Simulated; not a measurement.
# LiBH4: one candidate structure, part 2 of 4

Aim: relax LiBH4 from this start, scheelite type (I4_1/a, No. 88), and see where it ends.

DFT PBE, scalar-relativistic, plane waves, PAW. Earlier steps stand in the parts before.

### 3 Coarse relaxation

Input file input.yaml:

```yaml
crystal:
  lattice:
    - [-2.2916811138, 2.2916811138, 4.9714649305]
    - [2.2916811138, -2.2916811138, 4.9714649305]
    - [2.2916811138, 2.2916811138, -4.9714649305]
  atoms:
    - { symbol: Li, position: [0.75, 0.25, 0.5] }
    - { symbol: Li, position: [0.0, 0.0, 0.0] }
    - { symbol: B, position: [0.25, 0.75, 0.5] }
    - { symbol: B, position: [0.5, 0.5, 0.0] }
    - { symbol: H, position: [0.5942, 0.4863, 0.4093] }
    - { symbol: H, position: [0.2363, 0.327, 0.3921] }
    - { symbol: H, position: [0.077, 0.1849, 0.5907] }
    - { symbol: H, position: [0.9349, 0.8442, 0.6079] }
    - { symbol: H, position: [0.1558, 0.7637, 0.0907] }
    - { symbol: H, position: [0.5137, 0.923, 0.1079] }
    - { symbol: H, position: [0.673, 0.0651, 0.9093] }
    - { symbol: H, position: [0.8151, 0.4058, 0.8921] }
basis:
  ecutwfc: 420
kpoints:
  mp_grid: { grid: [6, 6, 6] }
hamiltonian:
  xc: pbe
scf:
  occupations: { method: gaussian, width: 0.1 }
  lower_state_search: "off"
output:
  forces: true
  stress: true
  eigenvalues: true
relax:
  adjacent_minimum: "off"
  f_tol: 0.04
  max_steps: 70
  cell: { stress_tol: 0.4 }
```

On the command line:

```sh
dft run input.yaml --threads 1 --pin off --max-ram 2560MiB --backend cpu --events-out ev --progress --plain --runs-dir out
```

The log of the run:

```text
Warning: RAYON_NUM_THREADS=1 ignored (pool sized by the plan → 1); use --threads N
Engine: dft, aarch64-unknown-linux-gnu
Pseudopotentials: kind: paw
Pseudopotential: Li, paw, valence charge 3, recommended cutoff 420 eV (normal), Li.paw
Pseudopotential: B, paw, valence charge 3, recommended cutoff 420 eV (normal), B.paw
Pseudopotential: H, paw, valence charge 1, recommended cutoff 420 eV (normal), H.paw
Functional definition: PBE
  parameter kappa = 0.804
  parameter beta = 0.06672455060314922
  exchange = pbe_x(kappa = kappa, mu = beta*pi^2/3)
  correlation = pbe_c(beta = beta)
Crystal: 12 atoms, lattice volume = 104.437 Å³
Basis set: ecut = 420 eV, 2049 PW (Γ), exchange–correlation on 80×80×80 points (8 copies of the dense FFT grid, shifted against one another)
Bands: 22, of which v1, the nominal top of the filled ones, is band 10 counted from 1 (9 counted from 0)
Symmetry: 8 space group operations
Space group: I41/a (ITA 88), of the structure as read, at distance tolerance 4.7e-5 Å
k-points: 36 of 216
Non-local potential: Li, projectors of the file, l = 0: 3, l = 1: 2, l = 2: 1
Non-local potential: B, projectors of the file, l = 0: 2, l = 1: 2, l = 2: 1
Non-local potential: H, projectors of the file, l = 0: 2, l = 1: 1
PAW form: soft (Blöchl's): semilocal exchange-correlation on the pseudo side does not see the compensation charge
PAW one-centre angular grid: Li, 110 points (default); XC on 64 Gauss nodes
PAW one-centre angular grid: B, 110 points (default); XC on 64 Gauss nodes
PAW one-centre angular grid: H, 110 points (default); XC on 64 Gauss nodes
Initial density: superposition of atomic densities (neutral atoms: chi_scale 0, normalization atom), corrected by the library's trained network
Initial wavefunctions: pseudopotential atomic-orbital guess
Functional: x = pbe(κ = 0.804, μ = 0.2195149727645171), c = pbe(β = 0.06672455060314922)
SCF iter   1: F=—  HF=-832.242450 eV  |F-HF|=—  |Δ(HF+E_count)|=         —  Δρ=3.50e-3  dr2=9.72e-3  ethr=1.77e-3  ⟨swp⟩=5.8  Hψ=3795  notcnv=0  defer=74
preconditioner: auto → Kerker (q_TF=auto, 2.071 Å⁻¹)  [metal: Δε(μ)=0.046 eV  Ē_g=8.325 eV  σ=0.100 eV  W_gap=0.25  n_scr=14 (ndim 8)  ℏωp=14.5 eV  f_vac=0.000  D(μ)=2.70/eV (n_scr^D=14)]
SCF iter   2: F=—  HF=-832.245924 eV  |F-HF|=—  |Δ(HF+E_count)|=   3.47e-3  Δρ=2.18e-3  dr2=3.96e-3  ethr=4.86e-5  ⟨swp⟩=1.0  Hψ=1080  notcnv=0  defer=103
SCF iter   3: F=—  HF=-832.248276 eV  |F-HF|=—  |Δ(HF+E_count)|=   2.35e-3  Δρ=3.40e-4  dr2=1.86e-4  ethr=1.98e-5  ⟨swp⟩=2.0  Hψ=937  notcnv=0  defer=103
SCF iter   4: F=—  HF=-832.248294 eV  |F-HF|=—  |Δ(HF+E_count)|=   1.77e-5  Δρ=1.37e-4  dr2=3.82e-5  ethr=9.30e-7  ⟨swp⟩=1.0  Hψ=648  notcnv=0  defer=103
SCF iter   5: F=—  HF=-832.248306 eV  |F-HF|=—  |Δ(HF+E_count)|=   1.15e-5  Δρ=2.06e-5  dr2=4.72e-7  ethr=1.91e-7  ⟨swp⟩=2.1  Hψ=939  notcnv=0  defer=103
SCF iter   6: F=-832.248306 eV  HF=-832.248306 eV  |F-HF|=4.17e-8  |Δ(HF+E_count)|=   6.26e-7  Δρ=6.97e-6  dr2=9.84e-8  ethr=5.00e-10  ⟨swp⟩=8.8  Hψ=3957  notcnv=0
SCF 1 converged in 6 iterations: F = -832.248306 eV  dr2 = 9.84e-8
relax step   1: F+E_penalty+E_count = -832.24830617 eV  Δ(F+E_penalty+E_count) = +0.000e0 eV  max|allowed force component| = 1.855e0 eV/Å  Δτ_max = 0.0000 Å  P = -11.604 GPa  Ω = 104.437 Å³  (6 SCF iters, dr2 threshold 1.00e-7 eV, accepted)
[... from here on, the SCF cycles and remarks between the steps are left out ...]
relax step   2: F+E_penalty+E_count = -836.16262311 eV  Δ(F+E_penalty+E_count) = -3.914e0 eV  max|allowed force component| = 1.460e0 eV/Å  Δτ_max = 0.1645 Å  P = -14.546 GPa  Ω = 91.540 Å³  energy of the carried Pulay correction = +1.371e-2 eV  (6 SCF iters, dr2 threshold 1.20e-6 eV, accepted)
relax step   3: F+E_penalty+E_count = -838.54036703 eV  Δ(F+E_penalty+E_count) = -2.378e0 eV  max|allowed force component| = 1.053e0 eV/Å  Δτ_max = 0.1158 Å  P = -13.594 GPa  Ω = 82.120 Å³  energy of the carried Pulay correction = +2.492e-2 eV  (6 SCF iters, dr2 threshold 1.20e-6 eV, accepted)
relax step   4: F+E_penalty+E_count = -840.04027037 eV  Δ(F+E_penalty+E_count) = -1.500e0 eV  max|allowed force component| = 1.020e0 eV/Å  Δτ_max = 0.0850 Å  P = -10.110 GPa  Ω = 75.036 Å³  energy of the carried Pulay correction = +3.413e-2 eV  (6 SCF iters, dr2 threshold 1.20e-6 eV, accepted)
relax step   5: F+E_penalty+E_count = -841.68506683 eV  Δ(F+E_penalty+E_count) = -1.645e0 eV  max|allowed force component| = 1.873e0 eV/Å  Δτ_max = 0.0903 Å  P = -4.682 GPa  Ω = 69.801 Å³  energy of the carried Pulay correction = +4.142e-2 eV  (6 SCF iters, dr2 threshold 1.20e-6 eV, accepted)
relax step   6: F+E_penalty+E_count = -844.20207742 eV  Δ(F+E_penalty+E_count) = -2.517e0 eV  max|allowed force component| = 2.050e0 eV/Å  Δτ_max = 0.1341 Å  P = +4.544 GPa  Ω = 65.354 Å³  energy of the carried Pulay correction = +4.796e-2 eV  (6 SCF iters, dr2 threshold 1.20e-6 eV, accepted)
relax step   7: F+E_penalty+E_count = -847.00776133 eV  Δ(F+E_penalty+E_count) = -2.806e0 eV  max|allowed force component| = 1.203e0 eV/Å  Δτ_max = 0.1954 Å  P = +15.070 GPa  Ω = 64.843 Å³  energy of the carried Pulay correction = +4.874e-2 eV  (6 SCF iters, dr2 threshold 1.20e-6 eV, accepted)
relax step   8: F+E_penalty+E_count = -848.70525128 eV  Δ(F+E_penalty+E_count) = -1.697e0 eV  max|allowed force component| = 7.529e-1 eV/Å  Δτ_max = 0.1948 Å  P = +16.043 GPa  Ω = 70.451 Å³  energy of the carried Pulay correction = +4.049e-2 eV  (6 SCF iters, dr2 threshold 1.20e-6 eV, accepted)
relax step   9: F+E_penalty+E_count = -849.69397044 eV  Δ(F+E_penalty+E_count) = -9.887e-1 eV  max|allowed force component| = 2.910e-1 eV/Å  Δτ_max = 0.1150 Å  P = +5.649 GPa  Ω = 79.006 Å³  energy of the carried Pulay correction = +2.888e-2 eV  (6 SCF iters, dr2 threshold 1.20e-6 eV, accepted)
relax step  10: F+E_penalty+E_count = -850.16811723 eV  Δ(F+E_penalty+E_count) = -4.741e-1 eV  max|allowed force component| = 1.181e-1 eV/Å  Δτ_max = 0.1180 Å  P = +2.372 GPa  Ω = 85.402 Å³  energy of the carried Pulay correction = +2.089e-2 eV  (6 SCF iters, dr2 threshold 1.20e-6 eV, accepted)
relax step  11: F+E_penalty+E_count = -850.44497383 eV  Δ(F+E_penalty+E_count) = -2.769e-1 eV  max|allowed force component| = 9.599e-2 eV/Å  Δτ_max = 0.0715 Å  P = +1.554 GPa  Ω = 86.110 Å³  energy of the carried Pulay correction = +2.003e-2 eV  (6 SCF iters, dr2 threshold 1.20e-6 eV, accepted)
relax step  12: F+E_penalty+E_count = -850.65564356 eV  Δ(F+E_penalty+E_count) = -2.107e-1 eV  max|allowed force component| = 9.384e-2 eV/Å  Δτ_max = 0.0601 Å  P = +1.246 GPa  Ω = 87.257 Å³  energy of the carried Pulay correction = +1.867e-2 eV  (6 SCF iters, dr2 threshold 1.20e-6 eV, accepted)
relax step  13: F+E_penalty+E_count = -850.83782838 eV  Δ(F+E_penalty+E_count) = -1.822e-1 eV  max|allowed force component| = 5.780e-2 eV/Å  Δτ_max = 0.0502 Å  P = +1.059 GPa  Ω = 86.798 Å³  energy of the carried Pulay correction = +1.921e-2 eV  (6 SCF iters, dr2 threshold 1.20e-6 eV, accepted)
relax step  14: F+E_penalty+E_count = -850.96924030 eV  Δ(F+E_penalty+E_count) = -1.314e-1 eV  max|allowed force component| = 5.139e-2 eV/Å  Δτ_max = 0.0363 Å  P = +0.805 GPa  Ω = 87.674 Å³  energy of the carried Pulay correction = +1.818e-2 eV  (6 SCF iters, dr2 threshold 1.20e-6 eV, accepted)
relax step  15: F+E_penalty+E_count = -851.07264297 eV  Δ(F+E_penalty+E_count) = -1.034e-1 eV  max|allowed force component| = 2.929e-2 eV/Å  Δτ_max = 0.0322 Å  P = +0.597 GPa  Ω = 88.136 Å³  energy of the carried Pulay correction = +1.763e-2 eV  (6 SCF iters, dr2 threshold 1.20e-6 eV, accepted)
relax step  16: F+E_penalty+E_count = -851.14551374 eV  Δ(F+E_penalty+E_count) = -7.287e-2 eV  max|allowed force component| = 1.685e-2 eV/Å  Δτ_max = 0.0432 Å  P = +0.280 GPa  Ω = 90.118 Å³  energy of the carried Pulay correction = +1.533e-2 eV  (6 SCF iters, dr2 threshold 1.20e-6 eV, accepted)
relax step  17: F+E_penalty+E_count = -851.20013621 eV  Δ(F+E_penalty+E_count) = -5.462e-2 eV  max|allowed force component| = 3.399e-2 eV/Å  Δτ_max = 0.0432 Å  P = +0.522 GPa  Ω = 91.314 Å³  energy of the carried Pulay correction = +1.396e-2 eV  (6 SCF iters, dr2 threshold 1.20e-6 eV, accepted)
relax step  18: F+E_penalty+E_count = -851.20181984 eV  Δ(F+E_penalty+E_count) = -1.684e-3 eV  max|allowed force component| = 2.805e-1 eV/Å  Δτ_max = 0.0504 Å  P = -1.752 GPa  Ω = 93.465 Å³  energy of the carried Pulay correction = +1.155e-2 eV  (6 SCF iters, dr2 threshold 1.20e-6 eV, accepted)
relax step  19: F+E_penalty+E_count = -851.24295428 eV  Δ(F+E_penalty+E_count) = -4.113e-2 eV  max|allowed force component| = 3.454e-2 eV/Å  Δτ_max = 0.0808 Å  P = +0.004 GPa  Ω = 95.228 Å³  energy of the carried Pulay correction = +9.605e-3 eV  (6 SCF iters, dr2 threshold 1.20e-6 eV, accepted)
relax step  20: F+E_penalty+E_count = -851.34716994 eV  Δ(F+E_penalty+E_count) = -1.042e-1 eV  max|allowed force component| = 2.801e-2 eV/Å  Δτ_max = 0.0000 Å  P = +0.610 GPa  Ω = 95.228 Å³  stress off target by 2.33e0 GPa  SCF on the basis re-selected at this cell (its energy is not comparable with the rows above)  (6 SCF iters)
relax step  21: F+E_penalty+E_count = -851.38955168 eV  Δ(F+E_penalty+E_count) = -4.238e-2 eV  max|allowed force component| = 1.554e-2 eV/Å  Δτ_max = 0.0391 Å  P = +0.440 GPa  Ω = 97.653 Å³  energy of the carried Pulay correction = -3.179e-3 eV  (6 SCF iters, dr2 threshold 1.20e-6 eV, accepted)
relax step  22: F+E_penalty+E_count = -851.41854361 eV  Δ(F+E_penalty+E_count) = -2.899e-2 eV  max|allowed force component| = 1.921e-2 eV/Å  Δτ_max = 0.0288 Å  P = +0.516 GPa  Ω = 100.092 Å³  energy of the carried Pulay correction = -6.296e-3 eV  (6 SCF iters, dr2 threshold 1.20e-6 eV, accepted)
relax step  23: F+E_penalty+E_count = -851.43882753 eV  Δ(F+E_penalty+E_count) = -2.028e-2 eV  max|allowed force component| = 8.501e-3 eV/Å  Δτ_max = 0.0601 Å  P = +0.258 GPa  Ω = 103.204 Å³  energy of the carried Pulay correction = -1.015e-2 eV  (6 SCF iters, dr2 threshold 1.20e-6 eV, accepted)
relax step  24: F+E_penalty+E_count = -851.44707923 eV  Δ(F+E_penalty+E_count) = -8.252e-3 eV  max|allowed force component| = 1.036e-2 eV/Å  Δτ_max = 0.0505 Å  P = +0.100 GPa  Ω = 105.908 Å³  energy of the carried Pulay correction = -1.341e-2 eV  (6 SCF iters, dr2 threshold 1.20e-6 eV, accepted)
relax step  25: F+E_penalty+E_count = -851.44664477 eV  Δ(F+E_penalty+E_count) = +4.345e-4 eV  max|allowed force component| = 1.132e-2 eV/Å  Δτ_max = 0.0277 Å  P = -0.098 GPa  Ω = 107.699 Å³  energy of the carried Pulay correction = -1.551e-2 eV  (6 SCF iters, accepted)
relax step  26: F+E_penalty+E_count = -851.49374774 eV  Δ(F+E_penalty+E_count) = -4.710e-2 eV  max|allowed force component| = 1.510e-2 eV/Å  Δτ_max = 0.0000 Å  P = +0.190 GPa  Ω = 107.699 Å³  stress off target by 6.60e-1 GPa  SCF on the basis re-selected at this cell (its energy is not comparable with the rows above)  (6 SCF iters)
relax step  27: F+E_penalty+E_count = -851.50424043 eV  Δ(F+E_penalty+E_count) = -1.049e-2 eV  max|allowed force component| = 7.536e-3 eV/Å  Δτ_max = 0.0308 Å  P = +0.286 GPa  Ω = 110.573 Å³  energy of the carried Pulay correction = -3.439e-3 eV  (5 SCF iters, dr2 threshold 1.09e-6 eV, accepted)
relax step  28: F+E_penalty+E_count = -851.50768644 eV  Δ(F+E_penalty+E_count) = -3.446e-3 eV  max|allowed force component| = 1.433e-2 eV/Å  Δτ_max = 0.0281 Å  P = +0.096 GPa  Ω = 114.590 Å³  energy of the carried Pulay correction = -8.988e-3 eV  (5 SCF iters, dr2 threshold 8.83e-7 eV, accepted)
relax step  29: F+E_penalty+E_count = -851.50742884 eV  Δ(F+E_penalty+E_count) = +2.576e-4 eV  max|allowed force component| = 1.272e-2 eV/Å  Δτ_max = 0.0314 Å  P = +0.091 GPa  Ω = 117.339 Å³  energy of the carried Pulay correction = -1.330e-2 eV  (7 SCF iters, accepted)
relax step  30: F+E_penalty+E_count = -851.50560395 eV  Δ(F+E_penalty+E_count) = +1.825e-3 eV  max|allowed force component| = 1.324e-3 eV/Å  Δτ_max = 0.0108 Å  P = +0.015 GPa  Ω = 118.777 Å³  energy of the carried Pulay correction = -1.574e-2 eV  (6 SCF iters, accepted)
relax step  31: F+E_penalty+E_count = -851.52843045 eV  Δ(F+E_penalty+E_count) = -2.283e-2 eV  max|allowed force component| = 1.327e-3 eV/Å  Δτ_max = 0.0000 Å  P = +0.046 GPa  Ω = 118.777 Å³  stress off target by 2.34e-1 GPa  SCF on the basis re-selected at this cell (its energy is not comparable with the rows above)  (5 SCF iters)
basis re-selected at this cell: Δ(F+E_penalty+E_count) = -2.283e-2 eV, ΔP = +0.031 GPa vs the last step (what re-selecting the basis moved, of the pressure what is left beyond the Pulay correction that the steps carried, after the strain that the cell walked since its last selection, with what the two solves' SCF thresholds leave and, on support functions, any second-order correction that the steps lacked; it is no measure of the basis error at this ecutwfc). The dense FFT grid was sized anew with the basis: this SCF ran on 60×60×60 points, the steps before it on 54×54×54, so part of this shift can come from that change (see relax.cell in the input reference). This SCF's stress stands 2.34e-1 GPa from its target on what of the cell is left free (relax.cell.stress_tol is 4.00e-1 GPa) and its largest allowed force component is 1.33e-3 eV/Å (relax.f_tol is 4.00e-2 eV/Å): within both
SCF converged after 5 iterations
Free energy (F): -851.528430 eV
Harris-Foulkes:  -851.528430 eV  (|F-HF|=6.80e-9)
Internal energy: -851.528430 eV  (E = F + TS)
E sigma→0 (E₀):  -851.528430 eV
Fermi energy:    0.041556 eV
--- Per-component energies (eV) ---
  E_band       = -267.940452
  E_kinetic    = 253.918467
  E_local      = -648.170398  (includes V_loc(G=0)·N_el)
  E_nonlocal   = -30.465256
  E_hartree    = 195.626426
  E_xc         = -158.767756
  E_vxc        = -197.797545  (∫ρ·V_xc dr)
  E_paw        = -203.972493  (= ΣΔE_a)
  E_vpaw       = -36.668189  (= ΣTr[D̂ρ^β])
  E_aug_tail   = -0.010822  (compensation charges beyond the density's cutoff)
  E_ewald      = -259.686597
  E_smearing   = -0.000000  (= −TS)
  E_closure    = -0.000000  (closes the sum)
  Σ components = -851.528430   (vs F -851.528430, Δ=0.00e0)
--- Forces (eV/Å), atoms counted from 1 ---
  atom   1  Li     0.00000000    -0.00000000    -0.00000000
  atom   2  Li    -0.00000000     0.00000000     0.00000000
  atom   3  B      0.00000000    -0.00000000    -0.00000000
  atom   4  B      0.00000000     0.00000000     0.00000000
  atom   5  H      0.00022915     0.00001006     0.00132697
  atom   6  H     -0.00001006     0.00022915     0.00132697
  atom   7  H     -0.00022915    -0.00001006     0.00132697
  atom   8  H      0.00001006    -0.00022915     0.00132697
  atom   9  H     -0.00022915    -0.00001006    -0.00132697
  atom  10  H      0.00001006    -0.00022915    -0.00132697
  atom  11  H      0.00022915     0.00001006    -0.00132697
  atom  12  H     -0.00001006     0.00022915    -0.00132697
  max |Σ_I F_I| component: 6.51e-19 eV/Å
--- Stress (GPa, compression-positive) ---
       -0.047400      -0.000008       0.000000
        0.000008      -0.047400      -0.000000
        0.000000      -0.000000       0.234183
  P = ⅓ Tr σ = 0.0465 GPa (0.465 kbar)
--- Band table (eV; the first three rows and the last of 36) ---
  k-point 0: bands = ["-46.4033", "-46.4033", "-9.5756", "-9.2402", "-5.0455", "-3.9627", "-3.1016", "-3.1016", "-3.0997", "-3.0997", "3.4036", "4.9478", "5.9924", "7.0711", "7.3670", "7.5943", "7.9275", "8.6088", "8.6088", "8.7120", "8.7120", "10.6707"]
  k-point 1: bands = ["-46.4031", "-46.4030", "-9.3195", "-9.0235", "-4.7626", "-3.8678", "-3.5326", "-3.4942", "-3.4399", "-3.3773", "3.9111", "4.3520", "5.7246", "6.5052", "6.9257", "7.0773", "7.3219", "7.7525", "8.1178", "8.6744", "8.9252", "9.8236"]
  k-point 2: bands = ["-46.4026", "-46.4025", "-8.6713", "-8.4895", "-4.2760", "-4.2675", "-4.2259", "-4.0586", "-4.0420", "-3.6157", "3.4622", "4.3455", "4.5156", "5.2108", "5.7832", "6.0345", "6.9323", "7.4985", "8.9113", "9.1347", "9.6419", "9.6840"]
  k-point 35: bands = ["-46.4033", "-46.4033", "-9.4198", "-9.4198", "-4.5217", "-4.5217", "-3.1527", "-3.1527", "-3.0471", "-3.0471", "4.1425", "4.1425", "6.4822", "6.4822", "7.4531", "7.4531", "7.9798", "7.9798", "9.1563", "9.1563", "9.6606", "9.6606"]
--- Relaxed structure (28 steps of the walk, 28 accepted, 3 SCFs on fresh bases) ---
  F+E_penalty+E_count = -851.52843045 eV   max|allowed force component| = 1.327e-3 eV/Å   (the final SCF, on the basis selected at the relaxed cell)
  cell:  # Å, volume = 118.7775 Å³
    - [-1.8862913631176375, 1.8862913631176375, 8.345580986823288]
    - [1.8862913631176375, -1.8862913631176375, 8.345580986823288]
    - [1.8862913631176375, 1.8862913631176375, -8.345580986823288]
  atoms:
    - { symbol: Li, position: [0.75, 0.25000000000000006, 0.5] }
    - { symbol: Li, position: [4.972569835600118e-19, -5.593406544373707e-19, -2.3655170999941494e-19] }
    - { symbol: B, position: [0.25000000000000006, 0.75, 0.5] }
    - { symbol: B, position: [0.5000000000000001, 0.5000000000000001, -2.365517099994139e-19] }
    - { symbol: H, position: [0.642912068512018, 0.6262707234050675, 0.36009625438011217] }
    - { symbol: H, position: [0.37627072340506773, 0.5161744690249555, 0.4833586548930495] }
    - { symbol: H, position: [0.26617446902495534, 0.282815814131906, 0.6399037456198877] }
    - { symbol: H, position: [1.032815814131906, 0.8929120685120181, 0.5166413451069506] }
    - { symbol: H, position: [0.10708793148798176, 0.6237292765949325, 0.13990374561988775] }
    - { symbol: H, position: [0.3737292765949327, 0.7338255309750448, 0.016641345106950506] }
    - { symbol: H, position: [0.4838255309750447, -0.03281581413190596, 0.8600962543801123] }
    - { symbol: H, position: [0.7171841858680943, 0.35708793148798185, 0.9833586548930495] }
```

It took 2.9 min on 1 thread of Arm Neoverse V1, shared host; peak memory 0.53 GiB.

Relaxation path:

| step | E - E(step 1) (eV/cell) | largest force component (eV/Å) | pressure (GPa) | volume (Å³) |
| --- | --- | --- | --- | --- |
| 1 | 0.0000 | 1.8546 | -11.60 | 104.44 |
| 2 | -3.9143 | 1.4596 | -14.55 | 91.54 |
| 3 | -6.2921 | 1.0530 | -13.59 | 82.12 |
| 4 | -7.7920 | 1.0201 | -10.11 | 75.04 |
| 5 | -9.4368 | 1.8732 | -4.68 | 69.80 |
| 6 | -11.9538 | 2.0495 | 4.54 | 65.35 |
| 7 | -14.7595 | 1.2032 | 15.07 | 64.84 |
| 8 | -16.4569 | 0.7529 | 16.04 | 70.45 |
| 9 | -17.4457 | 0.2910 | 5.65 | 79.01 |
| 10 | -17.9198 | 0.1181 | 2.37 | 85.40 |
| 11 | -18.1967 | 0.0960 | 1.55 | 86.11 |
| 12 | -18.4073 | 0.0938 | 1.25 | 87.26 |
| 13 | -18.5895 | 0.0578 | 1.06 | 86.80 |
| 14 | -18.7209 | 0.0514 | 0.80 | 87.67 |
| 15 | -18.8243 | 0.0293 | 0.60 | 88.14 |
| 16 | -18.8972 | 0.0169 | 0.28 | 90.12 |
| 17 | -18.9518 | 0.0340 | 0.52 | 91.31 |
| 18 | -18.9535 | 0.2805 | -1.75 | 93.47 |
| 19 | -18.9946 | 0.0345 | 0.00 | 95.23 |
| 20 | -19.0989 | 0.0280 | 0.61 | 95.23 |
| 21 | -19.1412 | 0.0155 | 0.44 | 97.65 |
| 22 | -19.1702 | 0.0192 | 0.52 | 100.09 |
| 23 | -19.1905 | 0.0085 | 0.26 | 103.20 |
| 24 | -19.1988 | 0.0104 | 0.10 | 105.91 |
| 25 | -19.1983 | 0.0113 | -0.10 | 107.70 |
| 26 | -19.2454 | 0.0151 | 0.19 | 107.70 |
| 27 | -19.2559 | 0.0075 | 0.29 | 110.57 |
| 28 | -19.2594 | 0.0143 | 0.10 | 114.59 |
| 29 | -19.2591 | 0.0127 | 0.09 | 117.34 |
| 30 | -19.2573 | 0.0013 | 0.02 | 118.78 |
| 31 | -19.2801 | 0.0013 | 0.05 | 118.78 |

Step 1 is the start. Steps 20, 26, 31 each repeat the geometry before them on a plane-wave basis chosen anew, so the energy can jump there without any move.

Lengths and angles in the start's conventional setting:

|  | before | after | change |
| --- | --- | --- | --- |
| a (Å) | 4.583 | 3.773 | -17.7 % |
| b (Å) | 4.583 | 3.773 | -17.7 % |
| c (Å) | 9.943 | 16.691 | +67.9 % |
| volume (Å³/atom) | 8.70 | 9.90 | +13.7 % |
| shortest distance (Å) | 1.557 | 1.225 | -21.4 % |
| space group (0.01 Å) | I4_1/a | I4_1/a | same |

The run keeps the 8 symmetry operations of the start, so it could not have lowered the symmetry.

(Continued in part 3 of 4.)
